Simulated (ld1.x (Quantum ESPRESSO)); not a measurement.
**A PAW potential for W, from input to tests**

Task: generate the file, and judge it by its errors in other configurations, its logarithmic derivatives, its ghosts and its cutoff.

The numbers are computed with ld1.x (Quantum ESPRESSO) 7.5 (PBE, scalar-relativistic, spin-unpolarised reference atom).

## 1. Starting point

The settings as typed:

```json
{
 "element": "tungsten (W, Z = 74)",
 "type": "PAW",
 "frozen core": "[Kr] 4d10 4f14",
 "valence charge": "14",
 "reference configuration": "5s2 5p6 5d4 6s2 6p0",
 "partial waves": "5s (bound): rcut 1.35, rcutus 1.75 bohr; 6s (bound): rcut 1.35, rcutus 1.75 bohr; 5p (bound): rcut 2.10, rcutus 2.40 bohr; 6p (bound, empty): rcut 2.10, rcutus 2.40 bohr; 5d (bound): rcut 1.30, rcutus 1.70 bohr; 5d channel at 3.75 Ry: rcut 1.30, rcutus 1.70 bohr",
 "local potential": "all-electron potential smoothed inside 1.60 bohr (lloc = -1)",
 "core correction": "Bessel-smoothed model core inside 0.90 bohr",
 "augmentation charge": "BESSEL, radius 1.05 bohr"
}
```

The outer shells as boxes (Hund's rule for the drawing; the calculation is spin-unpolarised):

```
[Kr] core
4d [↑↓][↑↓][↑↓][↑↓][↑↓]
4f [↑↓][↑↓][↑↓][↑↓][↑↓][↑↓][↑↓]
5s [↑↓]
5p [↑↓][↑↓][↑↓]
5d [↑ ][↑ ][↑ ][↑ ][  ]
6s [↑↓]
6p [  ][  ][  ]
```

## 2. The generation run

Input file W.in:

```
 &input
   title='W', zed=74., rel=1, dft='PBE', iswitch=3,
   config='[Xe] 4f14 5d4 6s2 6p0',
   nld=3, rlderiv=2.60, eminld=-8.0, emaxld=5.0, deld=0.04
 /
 &inputp
   pseudotype=3, lpaw=.true., tm=.true., lloc=-1, rcloc=1.60,
   nlcc=.true., new_core_ps=.true., rcore=0.90,
   which_augfun='BESSEL', rmatch_augfun=1.05,
   file_pseudopw='W.UPF', file_wfcaegen='ae.wfc', file_wfcncgen='nc.wfc', file_beta='beta', file_chi='chi', file_wfcusgen='us.wfc'
 /
6
5S  1  0   2.00   0.00  1.35  1.75  0.0
6S  2  0   2.00   0.00  1.35  1.75  0.0
5P  2  1   6.00   0.00  2.10  2.40  0.0
6P  3  1   0.00   0.00  2.10  2.40  0.0
5D  3  2   4.00   0.00  1.30  1.70  0.0
5D  3  2   0.00   3.75  1.30  1.70  0.0
 &test
   configts(1)='5s2 5p6 5d4 6s2 6p0'
 /
```

Command:

```bash
ld1.x < W.in > W.out
```

What the program wrote to W.out (without the banner and most projector matrices):

```text
     Program LD1 v.7.5
     --------------------------- All-electron run ----------------------------

     W
     scalar relativistic calculation

     atomic number is 74.00
     dft =PBE   lsd =0 sic =0 latt =0  beta=0.20 tr2=1.0E-14
     Exchange-correlation= PBE
                           (   1   4   3   4   0   0   0)
     mesh =1273 r(mesh) =  99.08072 a.u. xmin = -7.00 dx = 0.01250
     1 Ry =  13.60569312 eV, c = 137.03599908

     n l     nl                  e(Ry)          e(Ha)          e(eV)
     1 0     1S 1( 2.00)     -5108.0325     -2554.0163    -69498.3227
     2 0     2S 1( 2.00)      -881.6250      -440.8125    -11995.1197
     2 1     2P 1( 6.00)      -770.9375      -385.4687    -10489.1389
     3 0     3S 1( 2.00)      -203.0444      -101.5222     -2762.5605
     3 1     3P 1( 6.00)      -170.2715       -85.1358     -2316.6624
     4 0     4S 1( 2.00)       -41.8880       -20.9440      -569.9155
     4 1     4P 1( 6.00)       -31.1402       -15.5701      -423.6836
     3 2     3D 1(10.00)      -132.6048       -66.3024     -1804.1802
     5 0     5S 1( 2.00)        -5.8117        -2.9059       -79.0726
     5 1     5P 1( 6.00)        -3.1753        -1.5876       -43.2016
     4 2     4D 1(10.00)       -17.5243        -8.7621      -238.4301
     4 3     4F 1(14.00)        -2.4407        -1.2203       -33.2069
     5 2     5D 1( 4.00)        -0.3293        -0.1646        -4.4800
     6 0     6S 1( 2.00)        -0.4199        -0.2099        -5.7127
     6 1     6P 1( 0.00)        -0.1001        -0.0500        -1.3613

     final scf error:  6.9E-15 reached in  30 iterations

     Etot =  -32285.036163 Ry,  -16142.518081 Ha, -439260.294494 eV

     Ekin =   35580.599384 Ry,   17790.299692 Ha,  484098.716355 eV
     Encl =  -79832.739882 Ry,  -39916.369941 Ha,-1086179.759999 eV
     Eh   =   12612.479938 Ry,    6306.239969 Ha,  171601.531560 eV
     Exc  =    -645.375604 Ry,    -322.687802 Ha,   -8780.782411 eV

     normalization and overlap integrals

     s(1S/1S) =  1.000000  <r> =   0.0183  <r2> =    0.0005  r(max) =   0.0115
     s(2S/2S) =  1.000000  <r> =   0.0776  <r2> =    0.0071  r(max) =   0.0653
     s(2P/2P) =  1.000000  <r> =   0.0694  <r2> =    0.0059  r(max) =   0.0541
     s(3S/3S) =  1.000000  <r> =   0.2010  <r2> =    0.0462  r(max) =   0.1842
     s(3P/3P) =  1.000000  <r> =   0.2013  <r2> =    0.0470  r(max) =   0.1842
     s(4S/4S) =  1.000000  <r> =   0.4495  <r2> =    0.2281  r(max) =   0.4204
     s(4P/4P) =  1.000000  <r> =   0.4780  <r2> =    0.2599  r(max) =   0.4419
     s(3D/3D) =  1.000000  <r> =   0.1824  <r2> =    0.0390  r(max) =   0.1490
     s(5S/5S) =  1.000000  <r> =   1.0670  <r2> =    1.2795  r(max) =   0.9593
     s(5P/5P) =  1.000000  <r> =   1.2493  <r2> =    1.7716  r(max) =   1.0870
     s(4D/4D) =  1.000000  <r> =   0.5113  <r2> =    0.3030  r(max) =   0.4531
     s(4F/4F) =  1.000000  <r> =   0.6078  <r2> =    0.4644  r(max) =   0.4310
     s(5D/5D) =  1.000000  <r> =   2.0741  <r2> =    5.2814  r(max) =   1.4858
     s(6S/6S) =  1.000000  <r> =   3.1762  <r2> =   11.5366  r(max) =   2.6736
     s(6P/6P) =  1.000000  <r> =   4.8422  <r2> =   27.6044  r(max) =   3.7469

     ------------------------ End of All-electron run ------------------------

     --------------------- Generating PAW atomic setup --------------------

      Generating local potential from pseudized AE potential:
      Matching radius rcloc =   1.6000

      Local pseudo, rcloc= 1.601 Estimated cut-off energy=     9.82 Ry

      Computing core charge for nlcc:

       r > 0.90 : true rho core
      Core charge pseudized with two Bessel functions
      Integrated core pseudo-charge :  24.84
      Wfc-us  5S rcutus= 1.770  Estimated cut-off energy=    17.83 Ry
      Wfc-us  6S rcutus= 1.770  Estimated cut-off energy=    36.02 Ry
      Wfc-us  5P rcutus= 2.389  Estimated cut-off energy=    15.50 Ry
      Wfc-us  6P rcutus= 2.389  Estimated cut-off energy=    29.03 Ry
      Wfc-us  5D rcutus= 1.684  Estimated cut-off energy=    39.61 Ry
      Wfc-us  5D rcutus= 1.684  Estimated cut-off energy=   107.70 Ry

     Required augmentation: BESSEL   radius:    1.050000
     Suggested rho cutoff for augmentation:  88.33 Ry

     Estimated PAW energy = -759.419810 Ryd

     The PAW screened D coefficients
     9.74623     5.53564     0.00000     0.00000     0.00000     0.00000
     5.53564     2.69121     0.00000     0.00000     0.00000     0.00000
     0.00000     0.00000    -1.25954     1.46761     0.00000     0.00000
     0.00000     0.00000     1.46761     1.27362     0.00000     0.00000
     0.00000     0.00000     0.00000     0.00000     0.29047    -0.36795
     0.00000     0.00000     0.00000     0.00000    -0.36795    -4.33154

     The PAW descreened D coefficients (US)
     0.93130    -0.83431     0.00000     0.00000     0.00000     0.00000
    -0.83431    -1.07612     0.00000     0.00000     0.00000     0.00000
     0.00000     0.00000     8.69102    -2.42932     0.00000     0.00000
     0.00000     0.00000    -2.42932    -4.18210     0.00000     0.00000
     0.00000     0.00000     0.00000     0.00000     0.06599     4.22032
     0.00000     0.00000     0.00000     0.00000     4.22032    -4.44143

     ------------------- End of pseudopotential generation -------------------

     [... the all-electron block is printed once more ...]


     Computing logarithmic derivative in   2.59142
     Computing logarithmic derivative in   2.59142
     Computing the partial wave expansion
     R is outside the sphere for l=    0 j= 0.00
     R is outside the sphere for l=    0 j= 0.00
     R is outside the sphere for l=    1 j= 0.00
     R is outside the sphere for l=    1 j= 0.00
     R is outside the sphere for l=    2 j= 0.00
     R is outside the sphere for l=    2 j= 0.00

     ---------------------- Testing the pseudopotential ----------------------

     W
     scalar relativistic calculation

     atomic number is 74.00   valence charge is 14.00
     dft = SLA  PW   PBX  PBC   lsd =0 sic =0 latt =0  beta=0.20 tr2=1.0E-14
     mesh =1273 r(mesh) =  99.08072 xmin = -7.00 dx = 0.01250

     n l     nl             e AE (Ry)        e PS (Ry)    De AE-PS (Ry)
     1 0     5S   1( 2.00)       -5.81173       -5.81165       -0.00008
     2 1     5P   1( 6.00)       -3.17526       -3.17518       -0.00008
     3 2     5D   1( 4.00)       -0.32927       -0.32925       -0.00002
     2 0     6S   1( 2.00)       -0.41988       -0.41987       -0.00001
     3 1     6P   1( 0.00)       -0.10005       -0.10006        0.00001

     eps = 4.4E-15  iter = 12

     Etot =  -32285.036163 Ry,  -16142.518081 Ha, -439260.294494 eV
     Etotps =  -759.419801 Ry,    -379.709900 Ha,  -10332.432758 eV

     Ekin =     256.268981 Ry,     128.134490 Ha,    3486.717106 eV
     Encl =    -477.773888 Ry,    -238.886944 Ha,   -6500.444903 eV
     Ehrt =     107.461133 Ry,      53.730567 Ha,    1462.083200 eV
     Ecxc =    -645.376026 Ry,    -322.688013 Ha,   -8780.788162 eV
     (Ecc =     -84.814050 Ry,     -42.407025 Ha,   -1153.953932 eV)

     ---------------------- End of pseudopotential test ----------------------
```

Run time: 1.1 s. Hardware: 1 thread of Neoverse-V2, shared host. This counts the later configuration tests of the new file too.

All-electron and pseudo partial waves u(r) = r·R(r), from the program's wave files:

| r (bohr) | 5d AE | 5d PS |
| --- | --- | --- |
| 0.120 | 0.2137 | 0.0026 |
| 0.240 | -0.0915 | 0.0200 |
| 0.360 | -0.3180 | 0.0630 |
| 0.480 | -0.2599 | 0.1357 |
| 0.600 | -0.0610 | 0.2346 |
| 0.720 | 0.1622 | 0.3493 |
| 0.840 | 0.3572 | 0.4660 |
| 0.960 | 0.5083 | 0.5707 |
| 1.080 | 0.6154 | 0.6528 |
| 1.200 | 0.6848 | 0.7078 |
| 1.320 | 0.7239 | 0.7367 |
| 1.440 | 0.7401 | 0.7452 |
| 1.560 | 0.7395 | 0.7404 |
| 1.680 | 0.7270 | 0.7270 |
| 1.800 | 0.7065 | 0.7065 |
| 1.920 | 0.6807 | 0.6807 |
| 2.040 | 0.6516 | 0.6516 |
| 2.160 | 0.6209 | 0.6209 |
| 2.280 | 0.5893 | 0.5893 |
| 2.400 | 0.5578 | 0.5578 |
| 2.520 | 0.5267 | 0.5267 |
| 2.640 | 0.4964 | 0.4964 |
| 2.760 | 0.4671 | 0.4671 |
| 2.880 | 0.4390 | 0.4390 |
| 3.000 | 0.4120 | 0.4120 |
| 3.120 | 0.3863 | 0.3863 |

## 3. Testing the new file in other configurations

Input file W.test.in:

```
 &input
   title='W', zed=74., rel=1, dft='PBE', iswitch=2,
   config='[Xe] 4f14 5d4 6s2 6p0'
 /
 &test
   file_pseudo='W.UPF', nconf=8,
   configts(1)='5s2 5p6 5d4 6s2 6p0',
   configts(2)='5s2 5p6 5d4 6s1 6p0',
   configts(3)='5s2 5p6 5d4 6s0 6p0',
   configts(4)='5s2 5p6 5d3 6s0 6p0',
   configts(5)='5s2 5p6 5d2 6s0 6p0',
   configts(6)='5s2 5p6 5d3 6s2 6p0',
   configts(7)='5s2 5p6 5d4 6s0 6p1',
   configts(8)='5s2 5p6 5d4 6s1.5 6p0'
 /
```

Command:

```bash
ld1.x < W.test.in > W.test.out
```

W.test.out, the pseudopotential blocks:

```text
     ---------------------- Testing the pseudopotential ----------------------

     W
     scalar relativistic calculation

     atomic number is 74.00   valence charge is 14.00
     dft =SLA  PW   PBX  PBC   lsd =0 sic =0 latt =0  beta=0.20 tr2=1.0E-14
     mesh =1273 r(mesh) =  99.08072 xmin = -7.00 dx = 0.01250

     n l     nl             e AE (Ry)        e PS (Ry)    De AE-PS (Ry)
     1 0     5S   1( 2.00)       -5.81173       -5.81165       -0.00008
     2 1     5P   1( 6.00)       -3.17526       -3.17518       -0.00008
     3 2     5D   1( 4.00)       -0.32927       -0.32925       -0.00002
     2 0     6S   1( 2.00)       -0.41988       -0.41987       -0.00001
     3 1     6P   1( 0.00)       -0.10005       -0.10006        0.00001

     eps = 4.1E-15  iter = 12

     Etot =  -32285.036163 Ry,  -16142.518081 Ha, -439260.294495 eV
     Etotps =  -759.419801 Ry,    -379.709900 Ha,  -10332.432758 eV

     Ekin =     256.268981 Ry,     128.134490 Ha,    3486.717107 eV
     Encl =    -477.773888 Ry,    -238.886944 Ha,   -6500.444903 eV
     Ehrt =     107.461133 Ry,      53.730567 Ha,    1462.083200 eV
     Ecxc =    -645.376026 Ry,    -322.688013 Ha,   -8780.788162 eV
     (Ecc =     -84.814050 Ry,     -42.407025 Ha,   -1153.953932 eV)

     ---------------------- End of pseudopotential test ----------------------
```

7 tests gave no usable energy difference (5s2 5p6 5d4 6s1 6p0; 5s2 5p6 5d4 6s0 6p0; 5s2 5p6 5d3 6s0 6p0; 5s2 5p6 5d2 6s0 6p0; others); the test run stopped with "negative rho".

## 4. Scattering by logarithmic derivatives

Taken from the files of the generation run. The phase is arctan(r·u′/u) with u = r·R, unwrapped, with energies in Ry. A pole is an energy at which the radial function vanishes at the test radius. The pseudo phase is shifted by a multiple of π to meet the all-electron one at the reference energy. Levels narrower than the energy grid can be missing from the poles. Left out: p, where the overlap operator is not positive , so their phases aren't trusted. The last column is the largest difference on the grid between −1 and +1 Ry.

| channel | radius (bohr) | reference (Ry) | poles AE | poles PS | window around the reference with phases within 0.05 rad (Ry) | largest difference near zero (rad) |
| --- | --- | --- | --- | --- | --- | --- |
| s | 2.59 | -0.42 | -5.78, 2.40 | -5.78, 2.40 | the whole range | 0.000 |
| d | 2.59 | -0.33 | 0.34 | 0.34, 4.92 | below 4.8 | 0.002 |

Phases (rad) along the scan:

```csv
E (Ry),d AE,d PS,s AE,s PS
-8.00,1.433,1.433,1.421,1.421
-7.52,1.428,1.428,1.414,1.415
-7.04,1.423,1.423,1.407,1.407
-6.56,1.418,1.417,1.395,1.395
-6.08,1.411,1.411,1.365,1.365
-5.60,1.404,1.404,-1.716,-1.716
-5.12,1.396,1.396,-1.750,-1.750
-4.64,1.386,1.386,-1.767,-1.767
-4.16,1.375,1.375,-1.784,-1.784
-3.68,1.361,1.361,-1.804,-1.804
-3.20,1.343,1.343,-1.830,-1.829
-2.72,1.319,1.319,-1.863,-1.863
-2.24,1.286,1.285,-1.911,-1.911
-1.76,1.231,1.230,-1.986,-1.986
-1.28,1.120,1.119,-2.122,-2.122
-0.80,0.752,0.751,-2.428,-2.428
-0.32,-0.933,-0.932,-3.217,-3.217
0.16,-1.499,-1.499,-4.059,-4.059
0.64,-1.652,-1.654,-4.396,-4.396
1.12,-1.746,-1.748,-4.545,-4.545
1.60,-1.837,-1.840,-4.628,-4.628
2.08,-1.961,-1.967,-4.684,-4.683
2.56,-2.196,-2.205,-4.726,-4.726
3.04,-2.789,-2.802,-4.762,-4.761
3.52,-3.769,-3.770,-4.796,-4.795
4.00,-4.246,-4.247,-4.831,-4.830
4.48,-4.437,-4.451,-4.872,-4.870
4.96,-4.536,-4.968,-4.925,-4.922
```

## 5. Cutoff and ghost test in a Bessel basis

This step uses the generator's waves and projectors in a separate script. Basis: spherical Bessel functions vanishing at 20 bohr, q² up to the cutoff; potential fixed at the reference.

No cutoffs are read. The overlap operator is not positive in p (lowest eigenvalue -0.420), so the test is not defined there. The ghost test is not conclusive.

## 6. What came out

| quantity | value |
| --- | --- |
| cutoffs | not determined |
| bound ghosts | not determined |
| configuration tests | no usable energy difference |
| largest phase difference near zero energy, channels read | 0.002 rad |
| lowest eigenvalue of the overlap (Bessel basis) | -0.420 (p) |

In words: The overlap operator is not positive definite in p, so a plane-wave run would break down once the basis is large enough. The test run broke off, so later configurations gave nothing; no test gave an energy difference. No cutoffs are read. Ghosts could not be judged. Near zero energy the phases of the channels with partial waves that could be evaluated agree within 0.002 rad. These are tests on the free atom; a crystal test is still owed.
